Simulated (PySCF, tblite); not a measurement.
# C₄H₆Cl₂Ge: geometry, infrared bands and NMR shifts

What infrared bands and NMR shifts should C₄H₆Cl₂Ge (`Cl/C=[C]1\[GeH2][CH2][C@@H]1Cl`) show?

Programs: tblite 0.8.0 and PySCF 2.14.0, with density-fitted response routines of our own. Each step states its level of theory. These are calculated values for one molecule in the gas phase, unless marked as measured. Atoms are numbered from 0 throughout.

## 1. The starting structure

13 atoms, charge 0, multiplicity 1; geometry from: force field or distance geometry start.

Bonds of the start (Å): Cl0–C1 1.76, C1–C2 1.30, C2–Ge3 1.94, Ge3–C4 1.93, C4–C5 1.49, C5–Cl6 1.78, C5–C2 1.49, C1–H7 1.08, Ge3–H8 1.51, Ge3–H9 1.54, C4–H10 1.10, C4–H11 1.10, C5–H12 1.08.

## 2. Optimising the geometry with GFN2-xTB

What the job is given:

```
{"job": {"kind": "relax", "xc": "GFN2-xTB", "basis": "xTB"}, "charge": 0, "multiplicity": 1}
Cl     3.264000     0.311100     0.282600
C      1.850800    -0.741900     0.195700
C      0.632400    -0.286600     0.194400
Ge    -0.294100     1.415700     0.224100
C     -1.073000     0.070000    -0.925200
C     -0.718200    -0.917800     0.128600
Cl    -1.619100    -0.496900     1.610800
H      2.024300    -1.809000     0.172400
H      0.420300     2.580900    -0.414600
H     -1.002300     1.630900     1.569000
H     -2.153700     0.203200    -1.101800
H     -0.549300     0.019200    -1.891200
H     -0.786400    -1.978200    -0.062500
```

Started as:

```
> OMP_NUM_THREADS=1 python probes_run.py task.json out
```

One launch serves the whole session: the jobs run in the order shown.

The log of the run:

```text
step      E/eV     max force
  0    -613.47338    3.560
  1    -613.82632    1.850
  2    -614.14726    1.390
  3    -614.30853    1.292
  4    -614.39110    0.987
  5    -614.46504    0.683
  6    -614.52166    0.604
  7    -614.55552    0.460
  8    -614.57975    0.374
  9    -614.59560    0.412
 10    -614.60787    0.319
 11    -614.61853    0.448
 12    -614.63061    0.477
 13    -614.64267    0.356
 14    -614.65214    0.277
 15    -614.65787    0.266
 16    -614.66246    0.243
 17    -614.66944    0.248
 18    -614.67924    0.260
 19    -614.68768    0.228
 20    -614.69237    0.209
 21    -614.69623    0.156
 22    -614.69922    0.156
 23    -614.70302    0.145
 24    -614.70778    0.178
 25    -614.71151    0.170
 26    -614.71400    0.124
 27    -614.71631    0.116
 28    -614.71936    0.125
 29    -614.72340    0.183
 30    -614.72804    0.218
 31    -614.73236    0.192
 32    -614.73562    0.135
 33    -614.73823    0.151
 34    -614.74091    0.128
 35    -614.74321    0.112
 36    -614.74483    0.091
 37    -614.74606    0.075
 38    -614.74720    0.096
 39    -614.74836    0.095
 40    -614.74938    0.083
 41    -614.75010    0.071
 42    -614.75068    0.065
 43    -614.75133    0.075
 44    -614.75235    0.101
 45    -614.75311    0.079
 46    -614.75378    0.052
 47    -614.75422    0.058
 48    -614.75459    0.050
 49    -614.75493    0.048
 50    -614.75524    0.038
 51    -614.75546    0.033
 52    -614.75559    0.033
 53    -614.75569    0.033
 54    -614.75579    0.031
 55    -614.75591    0.028
 56    -614.75600    0.023
 57    -614.75605    0.019
 58    -614.75609    0.015
 59    -614.75613    0.014
 60    -614.75616    0.014
 61    -614.75617    0.008
```

Step by step: (not every step is listed)

```csv
step,energy from step 0 (eV),largest force (eV/Å)
0,0.0000,3.5600
1,-0.3529,1.8499
2,-0.6739,1.3901
3,-0.8351,1.2919
4,-0.9177,0.9875
5,-0.9917,0.6828
6,-1.0483,0.6039
7,-1.0821,0.4600
8,-1.1064,0.3737
12,-1.1572,0.4767
16,-1.1891,0.2435
20,-1.2190,0.2085
24,-1.2344,0.1781
28,-1.2460,0.1250
32,-1.2622,0.1348
36,-1.2714,0.0915
40,-1.2760,0.0833
44,-1.2790,0.1008
48,-1.2812,0.0505
52,-1.2822,0.0332
56,-1.2826,0.0233
57,-1.2827,0.0190
58,-1.2827,0.0152
59,-1.2827,0.0139
60,-1.2828,0.0136
61,-1.2828,0.0076
```

Close pairs (by a distance rule), those that changed most:

```csv
bond,before (Å),after (Å),change (Å)
Ge3–C5,2.374,2.508,+0.134
Ge3–C4,1.934,2.004,+0.070
Cl0–C1,1.765,1.717,-0.047
C4–C5,1.487,1.530,+0.043
Ge3–H9,1.535,1.501,-0.035
C2–Ge3,1.938,1.960,+0.021
C1–C2,1.301,1.318,+0.017
C4–H10,1.103,1.086,-0.017
```

The final coordinates are the input of the step that follows.

## 3. Infrared spectrum with GFN2-xTB

What the job is given:

```
{"job": {"kind": "ir", "xc": "GFN2-xTB", "basis": "xTB"}, "charge": 0, "multiplicity": 1}
Cl     3.184158     0.261547     0.807181
C      1.859533    -0.770410     0.447036
C      0.664258    -0.253042     0.245687
Ge    -0.163459     1.514715     0.071605
C     -1.354622     0.176555    -0.825742
C     -0.621334    -0.945967    -0.088652
Cl    -1.443760    -1.213686     1.477373
H      2.108174    -1.821569     0.408740
H      0.556312     2.549259    -0.752053
H     -0.651613     2.128844     1.350810
H     -2.430271     0.174119    -0.674219
H     -1.154045     0.112002    -1.895426
H     -0.557719    -1.911880    -0.590068
```

The log of the run:

```text
mode    cm-1     km/mol
  1      53.8      0.73
  2      78.3      1.40
  3     100.4      1.62
  4     228.4      1.00
  5     257.6      3.02
  6     352.4      5.21
  7     384.4      4.34
  8     412.9     15.95
  9     490.2     13.29
 10     504.7     15.20
 11     550.7    116.51
 12     572.0    138.95
 13     651.7      5.38
 14     695.1     14.31
 15     774.2     89.28
 16     790.6    126.76
 17     797.5     13.33
 18     820.9     53.46
 19     986.1      0.08
 20    1043.5      0.34
 21    1083.9      6.06
 22    1146.2      9.05
 23    1172.9     28.23
 24    1189.2     11.27
 25    1216.6      5.90
 26    1432.6      9.80
 27    1687.5     64.34
 28    1936.7    190.01
 29    2016.1    408.30
 30    2953.7     22.03
 31    2974.5     25.99
 32    3017.1     19.50
 33    3041.5      9.29
```

Which atoms move in the most intense modes:

```csv
cm⁻¹,km/mol,atoms
551,116.5,"H8 60 %, C2 14 %"
572,138.9,"H9 49 %, C2 23 %"
774,89.3,"H10 22 %, H11 19 %, C4 17 %, H8 13 %"
791,126.8,"H9 34 %, H8 25 %, C1 16 %"
821,53.5,"C1 41 %, H9 13 %, H8 13 %, Cl0 11 %"
1688,64.3,"C2 58 %, C1 39 %"
1937,190.0,"H8 69 %, H9 30 %"
2016,408.3,"H9 69 %, H8 30 %"
```

## 4. Nuclear shieldings: PBE0/pcSseg-1

Settings changed since step 3:

```diff
@@ -1,2 +1,2 @@
-{"job": {"kind": "ir", "xc": "GFN2-xTB", "basis": "xTB"}, "charge": 0, "multiplicity": 1}
+{"job": {"kind": "nmr", "xc": "PBE0", "basis": "pcSseg-1"}, "charge": 0, "multiplicity": 1}
 Cl     3.184158     0.261547     0.807181
```

Level: GIAO PBE0/pcSseg-1 NMR shielding, non-relativistic, gas phase.

The log of the run:

```text
coarse grid: 55600 points
cycle   1  E = -3152.2808550164  dE =  2.992e-01  |g| = 9.117e-01  |ddm| = 3.633e+00
cycle   2  E = -3152.2479925831  dE =  3.286e-02  |g| = 9.569e-01  |ddm| = 1.100e+00
cycle   3  E = -3152.3515990360  dE = -1.036e-01  |g| = 1.334e-01  |ddm| = 6.792e-01
cycle   4  E = -3152.3540515868  dE = -2.453e-03  |g| = 8.630e-02  |ddm| = 1.835e-01
cycle   5  E = -3152.3558101450  dE = -1.759e-03  |g| = 8.719e-03  |ddm| = 8.162e-02
cycle   6  E = -3152.3558276798  dE = -1.753e-05  |g| = 2.635e-03  |ddm| = 1.188e-02
cycle   7  E = -3152.3558290732  dE = -1.393e-06  |g| = 7.798e-04  |ddm| = 2.972e-03
final grid: 113600 points
cycle   8  E = -3152.3558523376  dE = -1.910e-11  |g| = 8.917e-04  |ddm| = 2.714e-03
cycle   9  E = -3152.3558522290  dE =  1.086e-07  |g| = 1.117e-03  |ddm| = 1.870e-03
cycle  10  E = -3152.3558525132  dE = -2.841e-07  |g| = 8.147e-05  |ddm| = 1.067e-03
cycle  11  E = -3152.3558525147  dE = -1.559e-09  |g| = 2.125e-05  |ddm| = 1.060e-04
cycle  12  E = -3152.3558525148  dE = -9.049e-11  |g| = 5.014e-06  |ddm| = 2.337e-05
converged SCF energy = -3152.3558525148

GIAO shielding tensors (ppm)
atom      isotropic    diamagn.    paramagn.     s11        s22        s33       span
  0 Cl     718.031    1146.243    -428.211    518.525    671.191    964.379    445.854
  1 C       49.363     248.859    -199.496    -56.605     83.225    121.469    178.073
  2 C       27.941     259.998    -232.056    -67.676     37.676    113.824    181.500
  3 Ge    1453.986    2753.491   -1299.505   1371.116   1419.617   1571.226    200.110
  4 C      157.383     248.961     -91.579    131.530    156.596    184.022     52.492
  5 C      120.858     244.556    -123.697    112.388    118.924    131.263     18.875
  6 Cl     691.094    1147.118    -456.024    393.662    673.196   1006.424    612.761
  7 H       24.869      29.346      -4.477     20.673     25.589     28.345      7.672
  8 H       26.649      27.593      -0.944     20.265     21.795     37.887     17.622
  9 H       26.282      27.546      -1.265     20.092     22.050     36.703     16.611
 10 H       29.933      29.442       0.491     25.301     27.644     36.854     11.553
 11 H       29.485      29.452       0.033     25.550     26.844     36.063     10.513
 12 H       26.866      30.255      -3.389     22.543     25.916     32.137      9.594
```

Wall time 57 s (1 thread of Arm Neoverse N1, shared host); peak memory 0.99 GiB.

Shifts follow as δ = σ(reference) − σ, with reference shieldings (ppm) from runs at the same level and on the same kind of geometry: 1H TMS 31.72, 13C TMS 186.9, 73Ge GeMe4 1331, 35Cl HCl 950. The references are single molecules in the gas phase.

```csv
atoms,environment,σ (ppm),δ (ppm)
C2,fully substituted alkene carbon,27.9,159.0
C1,alkene CH,49.4,137.6
C5,allylic sp3 CH bonded to Cl,120.9,66.1
C4,sp3 CH2 bonded to Ge,157.4,29.5
H7,hydrogen on an alkene CH,24.87,6.85
H9,"hydrogen on a germanium bonded to 2 C, in a 4-membered ring",26.28,5.44
H8,"hydrogen on a germanium bonded to 2 C, in a 4-membered ring",26.65,5.07
H12,hydrogen on an allylic sp3 CH bonded to Cl,26.87,4.85
H11,hydrogen on an sp3 CH2 bonded to Ge,29.49,2.23
H10,hydrogen on an sp3 CH2 bonded to Ge,29.93,1.78
Cl6,chlorine bonded to C,691,259
Cl0,chlorine bonded to C,718,232
Ge3,"germanium bonded to 2 C, 2 H, in a 4-membered ring",1454,-123
```

The run also stored atomic charges by several schemes (e):

```csv
atoms,Mulliken,IAO,Hirshfeld,ESP fit
Cl0,-0.09,-0.02,-0.03,-0.05
C1,-0.07,-0.16,-0.03,-0.30
C2,-0.32,-0.24,-0.11,0.03
Ge3,0.52,0.61,0.33,0.33
C4,-0.33,-0.50,-0.16,-0.34
C5,-0.23,-0.08,0.00,-0.11
Cl6,-0.09,-0.11,-0.06,-0.14
```

Mayer bond orders: Cl0–C1 1.06, C1–C2 1.81, C2–Ge3 0.81, Ge3–C4 0.93, C4–C5 0.94, C5–Cl6 0.99, C5–C2 0.92.

Ring of atoms C2, Ge3, C4, C5: NICS(0) -0.6, NICS(1) -2.3, NICS(1)zz 1.5 ppm (means of both faces).

## 5. Results

| quantity | value |
| --- | --- |
| strongest single infrared mode (GFN2-xTB) | 2016 cm⁻¹, 408 km/mol |
| zero-point energy (GFN2-xTB) | 50.6 kcal/mol |
| 13C shifts against TMS (PBE0/pcSseg-1) | 159.0, 137.6, 66.1, 29.5 ppm |
| 1H shifts against TMS (PBE0/pcSseg-1) | 6.85, 5.44, 5.07, 4.85, 2.23, 1.78 ppm |
| 35Cl shifts against HCl (PBE0/pcSseg-1) | 259, 232 ppm |
| 73Ge shifts against GeMe4 (PBE0/pcSseg-1) | -123 ppm |

**Reading.** Over 61 steps the energy fell by 1.283 eV; of the close pairs, Ge3–C5 changed most, 2.374 to 2.508 Å. All 33 modes are real, so the xTB geometry is a minimum. The strongest single mode, at 2016 cm⁻¹, moves mainly H9. Unscaled tight-binding wavenumbers are off by several per cent, some by more. Its intensities can rank the bands wrongly. H7 (hydrogen on an alkene CH) lies farthest downfield among hydrogen, at 6.85 ppm; attached to an sp2 carbon and in the plane of the double bond. At PBE0/pcSseg-1: Shielding is most anisotropic at Cl6 (span 613 ppm, paramagnetic term -456 ppm). Spin-orbit coupling is left out, which matters for shieldings and couplings at and beside the heavy atoms.
